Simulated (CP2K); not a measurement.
# HF/cc-pVDZ run of CH2BrF (bromofluoromethane)

Aim: the vertical ionisation energy of CH2BrF (bromofluoromethane) at HF/cc-pVDZ, from 2 runs. 

The calculation is run with CP2K 2026.2.

4 further runs of the same task are left out: 4 that didn't finish.

**1. Starting point**

CH2BrF has 5 atoms, charge 0, and is taken as a singlet. As SMILES, `FCBr`. Geometry: relaxed at PBE0-D4/def2-TZVP.

Bond lengths: F1–C2 1.352 Å, C2–Br3 1.935 Å, C2–H4 1.088 Å, C2–H5 1.088 Å. Angles: F1–C2–Br3 110.7°, F1–C2–H4 109.8°, F1–C2–H5 109.8°, Br3–C2–H4 106.9°, Br3–C2–H5 106.9°, H4–C2–H5 112.8°.

**2. The energy at HF/cc-pVDZ**

File gas.inp:

```
&GLOBAL
  PROJECT_NAME gas
  RUN_TYPE ENERGY
  PRINT_LEVEL MEDIUM
&END GLOBAL

&FORCE_EVAL
  METHOD QS
  &DFT
    BASIS_SET_FILE_NAME ./cc_pvdz.basis
    POTENTIAL_FILE_NAME POTENTIAL
    &QS
      METHOD GAPW
      EPS_DEFAULT 1.0E-10
    &END QS
    &MGRID
      CUTOFF 280
      REL_CUTOFF 50
      NGRIDS 4
    &END MGRID
    &POISSON
      PERIODIC NONE
      POISSON_SOLVER MULTIPOLE
    &END POISSON
    &SCF
      SCF_GUESS ATOMIC
      EPS_SCF 1.0E-06
      MAX_SCF 40
      &OT
        MINIMIZER DIIS
        PRECONDITIONER FULL_ALL
      &END OT
      &OUTER_SCF
        EPS_SCF 1.0E-06
        MAX_SCF 10
      &END OUTER_SCF
    &END SCF
    &XC
      &XC_FUNCTIONAL NONE
      &END XC_FUNCTIONAL
      &HF
        FRACTION 1
        &SCREENING
          EPS_SCHWARZ 1.0E-10
        &END SCREENING
        &MEMORY
          MAX_MEMORY 1050
        &END MEMORY
      &END HF
    &END XC
    &PRINT
      &MOMENTS
        PERIODIC F
        REFERENCE COM
        MAX_MOMENT 1
      &END MOMENTS
      &MO_CUBES
        NLUMO 1
        NHOMO -1
        WRITE_CUBE F
      &END MO_CUBES
      &LOWDIN ON
      &END LOWDIN
      &HIRSHFELD OFF
      &END HIRSHFELD
      &MO_MOLDEN ON
        NDIGITS 8
        NLUMO 1
      &END MO_MOLDEN
    &END PRINT
  &END DFT
  &SUBSYS
    &CELL
      ABC 9.4 8.9 8.9
      PERIODIC NONE
    &END CELL
    &COORD
      F      5.755500     5.392150     4.503300
      C      5.218600     4.154750     4.416900
      Br     3.523700     4.208950     3.485100
      H      5.876300     3.507850     3.839900
      H      5.018900     3.769950     5.414900
    &END COORD
    &KIND F
      BASIS_SET cc-pVDZ
      POTENTIAL ALL
      LEBEDEV_GRID 194
      RADIAL_GRID 100
    &END KIND
    &KIND C
      BASIS_SET cc-pVDZ
      POTENTIAL ALL
      LEBEDEV_GRID 194
      RADIAL_GRID 100
    &END KIND
    &KIND Br
      BASIS_SET cc-pVDZ
      POTENTIAL ALL
      LEBEDEV_GRID 194
      RADIAL_GRID 100
    &END KIND
    &KIND H
      BASIS_SET cc-pVDZ
      POTENTIAL ALL
      LEBEDEV_GRID 194
      RADIAL_GRID 100
    &END KIND
  &END SUBSYS
&END FORCE_EVAL
```

Launch:

```
$ OMP_NUM_THREADS=1 cp2k.psmp -i gas.inp -o gas.out
```

The program printed:

```text
CP2K| version string:                                       CP2K version 2026.2
[...]
 GLOBAL| Method name                                                        CP2K
[...]
 GLOBAL| Run type                                                         ENERGY
[...]
 DFT| Spin restricted Kohn-Sham (RKS) calculation                            RKS
 DFT| Multiplicity                                                             1
[...]
 DFT| Charge                                                                   0
[...]
 QS| Method:                                                                GAPW
[...]
 QS| Density cutoff [a.u.]:                                                140.0
[...]
 QS| Relative density cutoff [a.u.]:                                        25.0
[...]
                             - Atoms:                                          5
[...]
                             - Spherical basis functions:                     65
[...]
 Number of electrons:                                                         52
[...]
     1 OT DIIS     0.15E+00   16.6     1.06710315     -2506.7225462748 -2.51E+03
[...]
    10 OT DIIS     0.15E+00    0.2     0.00000068     -2710.8475857417 -6.06E-09
  *** SCF run converged in    10 steps ***
[...]
  Overlap energy of the core charge distribution:               0.00000197005737
  Self energy of the core charge distribution:               -827.62932406758966
  Core Hamiltonian energy:                                  -2086.41533660697769
  Hartree energy:                                             172.61260032689347
  Exchange-correlation energy:                                  0.00000000000000
  Hartree-Fock Exchange energy:                              -105.59902179984384
[...]
                     Mulliken Population Analysis
 #  Atom  Element  Kind  Atomic population                           Net charge
       1     F        1          9.291716                             -0.291716
       2     C        2          5.744947                              0.255053
       3     Br       3         35.137846                             -0.137846
       4     H        4          0.913163                              0.086837
       5     H        4          0.912329                              0.087671
 # Total charge                             52.000000                 -0.000000
[...]
  Dipole moment [Debye]
    X=  0.8914331E+00 Y= -0.1730717E+01 Z=  0.7835240E+00  Total=      2.0985575
[...]
 HOMO - LUMO gap [eV] :   15.176617
 ENERGY| Total FORCE_EVAL ( QS ) energy [hartree]          -2710.847585741742478
[...]
```

It took 30 s on 1 thread of Arm Neoverse V1, shared host; peak memory 0.41 GiB.

**3. The doublet cation**

File molecule.inp:

```
&GLOBAL
  PROJECT molecule
  RUN_TYPE ENERGY
  PRINT_LEVEL MEDIUM
&END GLOBAL

&FORCE_EVAL
  METHOD QS
  &DFT
    BASIS_SET_FILE_NAME ./cc_pvdz.basis
    POTENTIAL_FILE_NAME POTENTIAL
    CHARGE 1
    MULTIPLICITY 2
    UKS T
    &QS
      METHOD GAPW
      EPS_DEFAULT 1.0E-10
    &END QS
    &MGRID
      CUTOFF 280
      REL_CUTOFF 50
      NGRIDS 4
    &END MGRID
    &POISSON
      PERIODIC NONE
      POISSON_SOLVER MULTIPOLE
    &END POISSON
    &SCF
      SCF_GUESS ATOMIC
      EPS_SCF 1.0E-06
      MAX_SCF 40
      &OT ON
        MINIMIZER DIIS
        PRECONDITIONER FULL_ALL
      &END OT
      &OUTER_SCF
        EPS_SCF 1.0E-06
        MAX_SCF 10
      &END OUTER_SCF
    &END SCF
    &XC
      &XC_FUNCTIONAL NONE
      &END XC_FUNCTIONAL
      &HF
        FRACTION 1
        &SCREENING
          EPS_SCHWARZ 1.0E-10
          SCREEN_ON_INITIAL_P F
        &END SCREENING
        &INTERACTION_POTENTIAL
          POTENTIAL_TYPE COULOMB
        &END INTERACTION_POTENTIAL
        &MEMORY
          MAX_MEMORY 1050
        &END MEMORY
      &END HF
    &END XC
    &PRINT
      &MOMENTS
        PERIODIC F
        REFERENCE COM
        MAX_MOMENT 1
      &END MOMENTS
      &MO_CUBES
        NLUMO 1
        NHOMO -1
        WRITE_CUBE F
      &END MO_CUBES
      &LOWDIN ON
      &END LOWDIN
      &HIRSHFELD OFF
      &END HIRSHFELD
    &END PRINT
  &END DFT
  &SUBSYS
    &CELL
      ABC [angstrom] 9.4 8.9 8.9
      PERIODIC NONE
    &END CELL
    &COORD
      F      0.686900     1.170700     0.163000
      C      0.150000    -0.066700     0.076600
      Br    -1.544900    -0.012500    -0.855200
      H      0.807700    -0.713600    -0.500400
      H     -0.049700    -0.451500     1.074600
    &END COORD
    &TOPOLOGY
      &CENTER_COORDINATES
      &END CENTER_COORDINATES
    &END TOPOLOGY
    &KIND F
      BASIS_SET cc-pVDZ
      POTENTIAL ALL
      LEBEDEV_GRID 194
      RADIAL_GRID 100
    &END KIND
    &KIND C
      BASIS_SET cc-pVDZ
      POTENTIAL ALL
      LEBEDEV_GRID 194
      RADIAL_GRID 100
    &END KIND
    &KIND Br
      BASIS_SET cc-pVDZ
      POTENTIAL ALL
      LEBEDEV_GRID 194
      RADIAL_GRID 100
    &END KIND
    &KIND H
      BASIS_SET cc-pVDZ
      POTENTIAL ALL
      LEBEDEV_GRID 194
      RADIAL_GRID 100
    &END KIND
  &END SUBSYS
&END FORCE_EVAL
```

Launch:

```
$ OMP_NUM_THREADS=1 cp2k.psmp -i molecule.inp > molecule.out 2>&1
```

The program printed:

```text
CP2K| version string:                                       CP2K version 2026.2
[...]
 GLOBAL| Method name                                                        CP2K
[...]
 GLOBAL| Run type                                                         ENERGY
[...]
 DFT| Spin unrestricted (spin-polarized) Kohn-Sham calculation               UKS
 DFT| Multiplicity                                                             2
[...]
 DFT| Charge                                                                   1
[...]
 QS| Method:                                                                GAPW
[...]
 QS| Density cutoff [a.u.]:                                                140.0
[...]
 QS| Relative density cutoff [a.u.]:                                        25.0
[...]
                             - Atoms:                                          5
[...]
                             - Spherical basis functions:                     65
[...]
 Number of electrons:                                                         26
[...]
     1 OT DIIS     0.15E+00   16.7     0.57952164     -2478.9513917582 -2.48E+03
[...]
    29 OT DIIS     0.15E+00    0.4     0.00000094     -2710.4762787162  9.95E-09
  *** SCF run converged in    29 steps ***
[...]
  Overlap energy of the core charge distribution:               0.00000197005737
  Self energy of the core charge distribution:               -827.62932406758966
  Core Hamiltonian energy:                                  -2086.74456953950903
  Hartree energy:                                             173.05425168320281
  Exchange-correlation energy:                                  0.00000000000000
  Hartree-Fock Exchange energy:                              -105.29830719504315
[...]
                     Mulliken Population Analysis
 #  Atom  Element  Kind  Atomic population (alpha,beta) Net charge  Spin moment
       1     F        1         4.609618     4.613075    -0.222694    -0.003457
       2     C        2         2.848000     2.910377     0.241623    -0.062377
       3     Br       3        17.693511    16.668494     0.637995     1.025017
       4     H        4         0.424329     0.403869     0.171802     0.020460
       5     H        4         0.424542     0.404185     0.171273     0.020357
 # Total charge and spin       26.000000    25.000000     1.000000     1.000000
[...]
  Dipole moment [Debye]
    X=  0.7472391E-01 Y= -0.2614649E+01 Z=  0.4821700E+00  Total=      2.6597857
[...]
 HOMO - LUMO gap [eV] :   10.816367
 ENERGY| Total FORCE_EVAL ( QS ) energy [hartree]          -2710.476278716227625
[...]
```

Run time: 46 s. Hardware: 1 thread of Arm Neoverse V1, shared host; peak memory 0.43 GiB.

**4. Summary of results**

At HF/cc-pVDZ:

| quantity | value |
| --- | --- |
| singlet CH2BrF: total energy | -2710.84759 Eh |
| singlet CH2BrF: dipole moment | 2.10 D |
| singlet CH2BrF: HOMO energy | -11.26 eV |
| singlet CH2BrF: LUMO energy | 3.91 eV |
| singlet CH2BrF: HOMO–LUMO gap | 15.18 eV |
| doublet cation: total energy | -2710.47628 Eh |
| doublet cation: HOMO energy (highest over α and β) | -19.81 eV |
| doublet cation: LUMO energy (lowest over α and β) | -8.99 eV |
| doublet cation: ⟨S²⟩ | 0.758 |
| vertical ionisation energy (to the doublet cation) | 10.104 eV |

What this shows: Removing an electron at fixed nuclei costs 10.10 eV (233 kcal/mol). The negative HOMO energy of the first species, 11.26 eV, lies 1.16 eV above that difference.
